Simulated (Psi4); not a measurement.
# InSiNH6 (SMILES N[SiH2][InH2]): B2PLYP/def2-SVP (core potential, density fitting for correlation)

Aim: the vertical singlet–triplet gap of InSiNH6 at B2PLYP/def2-SVP (core potential, density fitting for correlation), from 2 runs. 

Program for the calculation: Psi4 1.11.

2 further runs of the same task are left out: 2 set aside as unsound or not needed. Runs told in other sessions of the task aren't counted.

## 1. The molecule

InSiNH6 has 9 atoms, charge 0, and is taken as a singlet. As SMILES, `N[SiH2][InH2]`. Geometry: relaxed at PBE0-D4/def2-TZVP. This is one conformer, not always the lowest.

Bond lengths: N1–Si2 1.729 Å, Si2–In3 2.572 Å, N1–H4 1.007 Å, N1–H5 1.008 Å, Si2–H6 1.491 Å, Si2–H7 1.501 Å, In3–H8 1.735 Å, In3–H9 1.730 Å. Some angles: N1–Si2–In3 109.0°, N1–Si2–H6 107.5°, N1–Si2–H7 115.0°, In3–Si2–H6 111.6°, In3–Si2–H7 108.8°, Si2–N1–H4 119.3°, Si2–N1–H5 120.1°, Si2–In3–H8 120.6°, Si2–In3–H9 122.7°, H6–Si2–H7 104.9°.

## 2. A single-point energy at B2PLYP/def2-SVP (core potential, density fitting for correlation)

Contents of run.py:

```python
import psi4

psi4.set_memory(2200000000)
psi4.set_num_threads(1)
psi4.set_output_file('run.log', False)

molecule = psi4.geometry("""
0 1
N     -1.68469084     1.11758403    -2.52542999
Si     0.70637963     1.40595624    -0.31879680
In     0.50493482    -2.37236218     2.73273295
H     -2.07038394    -0.59375195    -3.26280113
H     -1.95718935     2.48687958    -3.82197109
H      0.32125344     3.84842725     1.03027868
H      3.32383928     1.57244111    -1.39972014
H     -1.04161704    -5.13400794     1.87441934
H      1.89747400    -2.33135512     5.69109920
units au
symmetry c1
""")

options = {'basis': 'def2-SVP', 'puream': True, 'e_convergence': 1e-09, 'd_convergence': 1e-08, 'scf_type': 'pk', 'dft_radial_points': 99, 'dft_spherical_points': 590, 'num_frozen_docc': 10}
psi4.set_options(options)

energy_value, wavefunction = psi4.energy('b2plyp', return_wfn=True)
print(f'b2plyp energy: {energy_value:.10f} Eh')
```

On the command line:

```console
python run.py
```

run.log:

```text
[...]
    !!!  WARNING: ECP capability is in beta. Please check occupations closely.  !!!
[...]
  Running in c1 symmetry.
[...]
  Nuclear repulsion =  171.526686787740260
[...]
  Multiplicity = 1
[...]
  Nalpha       = 24
  Nbeta        = 24
[...]
    Number of basis functions: 88
[...]
   @RKS iter   1:  -537.07855344246923   -1.19349e+00   6.60001e-03 DIIS/ADIIS
[...]
   @RKS iter  11:  -537.23941163687050   -1.25056e-12   3.10488e-09 DIIS
[...]
    Orbital Energies [Eh]
    ---------------------
    Doubly Occupied:
       1A    -67.220911     2A    -14.817759     3A     -5.631479
       4A     -4.965236     5A     -3.889128     6A     -3.888710
       7A     -3.888227     8A     -3.312974     9A     -3.302029
      10A     -3.301720    11A     -0.951481    12A     -0.875252
      13A     -0.868831    14A     -0.868021    15A     -0.865515
      16A     -0.862446    17A     -0.602155    18A     -0.557018
      19A     -0.470849    20A     -0.450238    21A     -0.402519
      22A     -0.330682    23A     -0.318323    24A     -0.286146
[...]
  @RKS Final Energy:  -537.23941163687050
   => Energetics <=
    Nuclear Repulsion Energy =            171.5266867877402603
    One-Electron Energy =               -1155.7178359367860594
    Two-Electron Energy =                 469.3765363981196401
    DFT Exchange-Correlation Energy =     -22.4247988859442877
    Empirical Dispersion Energy =           0.0000000000000000
    VV10 Nonlocal Energy =                  0.0000000000000000
    Total Energy =                       -537.2394116368704999
[...]
 Multipole Moments:
 ------------------------------------------------------------------------------------
     Multipole            Electronic (a.u.)      Nuclear  (a.u.)        Total (a.u.)
 ------------------------------------------------------------------------------------
 L = 1.  Multiply by 2.5417464519 to convert [e a0] to [Debye]
 Dipole X            :          6.8187007           -6.9317617           -0.1130610
 Dipole Y            :        -41.6732715           41.6890252            0.0157537
 Dipole Z            :         43.5792512          -44.1356534           -0.5564022
 Magnitude           :                                                    0.5679915
[...]
```

On the terminal:

```text
b2plyp energy: -537.3609893004 Eh
```

It took 11 s on 1 thread of Intel Xeon 6975P-C (Granite Rapids), shared host; peak memory 1.3 GiB.

## 3. The triplet, same level

Contents of h6innsi.json:

```json
{
 "schema_name": "qcschema_input",
 "schema_version": 1,
 "molecule": {
  "schema_name": "qcschema_molecule",
  "schema_version": 2,
  "symbols": ["N", "Si", "In", "H", "H", "H", "H", "H", "H"],
  "geometry": [-1.68469084, 1.11758403, -2.52542999, 0.70637963, 1.40595624, -0.3187968, 0.50493482, -2.37236218, 2.73273295, -2.07038394, -0.59375195, -3.26280113, -1.95718935, 2.48687958, -3.82197109, 0.32125344, 3.84842725, 1.03027868, 3.32383928, 1.57244111, -1.39972014, -1.04161704, -5.13400794, 1.87441934, 1.897474, -2.33135512, 5.6910992],
  "molecular_charge": 0,
  "molecular_multiplicity": 3,
  "fix_symmetry": "c1",
  "fix_com": true,
  "fix_orientation": true
 },
 "driver": "energy",
 "model": {
  "method": "b2plyp",
  "basis": "def2-SVP"
 },
 "keywords": {
  "reference": "uks",
  "puream": true,
  "e_convergence": 1e-09,
  "d_convergence": 1e-08,
  "scf_type": "pk",
  "dft_radial_points": 99,
  "dft_spherical_points": 590,
  "num_frozen_docc": 10,
  "maxiter": 100
 }
}
```

On the command line:

```console
psi4 --qcschema h6innsi.json -n 1 --memory 2200MB
```

stdout:

```text
[...]
    !!!  WARNING: ECP capability is in beta. Please check occupations closely.  !!!
[...]
  Running in c1 symmetry.
[...]
  Nuclear repulsion =  171.526686787740260
[...]
  Multiplicity = 3
[...]
  Nalpha       = 25
  Nbeta        = 23
[...]
    Number of basis functions: 88
[...]
   @UKS iter   1:  -536.96206332729048   -1.07264e+00   6.30706e-03 ADIIS/DIIS
[...]
   @UKS iter  18:  -537.10937737666268   -3.29692e-12   3.94463e-09 DIIS
[...]
   @S^2 Observed:                2.005015630E+00
[...]
    Orbital Energies [Eh]
    ---------------------
    Alpha Occupied:
       1A    -67.292279     2A    -14.859040     3A     -5.700864
       4A     -4.960874     5A     -3.963232     6A     -3.956467
       7A     -3.955314     8A     -3.306350     9A     -3.299571
      10A     -3.296955    11A     -0.992470    12A     -0.872040
      13A     -0.869451    14A     -0.864202    15A     -0.859868
      16A     -0.855093    17A     -0.658367    18A     -0.595937
      19A     -0.510072    20A     -0.485372    21A     -0.448742
      22A     -0.362965    23A     -0.344102    24A     -0.338869
      25A     -0.156561
    Alpha Virtual:
[...]
  @UKS Final Energy:  -537.10937737666268
   => Energetics <=
    Nuclear Repulsion Energy =            171.5266867877402603
    One-Electron Energy =               -1154.4517093453353027
    Two-Electron Energy =                 468.1988836295602709
    DFT Exchange-Correlation Energy =     -22.3832384486278606
    Empirical Dispersion Energy =           0.0000000000000000
    VV10 Nonlocal Energy =                  0.0000000000000000
    Total Energy =                       -537.1093773766625645
  UHF NO Occupations:
  HONO-2 :   23  A 1.9990753
  HONO-1 :   24  A 1.0000000
[...]
 Multipole Moments:
 ------------------------------------------------------------------------------------
     Multipole            Electronic (a.u.)      Nuclear  (a.u.)        Total (a.u.)
 ------------------------------------------------------------------------------------
 L = 1.  Multiply by 2.5417464519 to convert [e a0] to [Debye]
 Dipole X            :         -9.2255595            9.1734866           -0.0520730
 Dipole Y            :         23.4468512          -22.4644973            0.9823539
 Dipole Z            :        -36.8305633           35.3575317           -1.4730317
 Magnitude           :                                                    1.7713139
[...]
```

The result, in JSON:

```text
{
 "driver": "energy",
 "model": {
  "method": "b2plyp",
  "basis": "def2-SVP"
 },
 "success": true,
 "return_result": -537.2310054797124,
 "properties": {
  "calcinfo_nbasis": 88,
  "calcinfo_nmo": 88,
  "calcinfo_nalpha": 25,
  "calcinfo_nbeta": 23,
  "calcinfo_natom": 9,
  "nuclear_repulsion_energy": 171.52668678774026,
  "return_energy": -537.2310054797124,
  "scf_one_electron_energy": -1154.4517093453353,
  "scf_two_electron_energy": 468.19888362956027,
  "scf_xc_energy": -22.38323844862786,
  "scf_dipole_moment": [-0.052072961823357744, 0.9823538811963068, -1.473031656149054],
  "scf_total_energy": -537.1093773766627,
  "scf_iterations": 18
 }
}
```

Run time: 22 s. Hardware: 1 thread of Intel Xeon 6975P-C (Granite Rapids), shared host; peak memory 1.3 GiB.

## 4. Results

At B2PLYP/def2-SVP (core potential, density fitting for correlation), 10 core orbitals frozen:

| quantity | value |
| --- | --- |
| singlet: total energy | -537.36099 Eh |
| singlet: HOMO energy (SCF part's orbitals) | -7.79 eV |
| singlet: LUMO energy (SCF part's orbitals) | -0.97 eV |
| singlet: HOMO–LUMO gap (SCF part's orbitals) | 6.82 eV |
| triplet: total energy | -537.23101 Eh |
| triplet: HOMO energy (SCF part's orbitals) (highest over α and β) | -4.26 eV |
| triplet: ⟨S²⟩ | 2.005 |
| vertical energy of the triplet above the singlet | 3.537 eV |

**Reading.** At this shape the triplet lies 3.54 eV (82 kcal/mol) above the singlet.
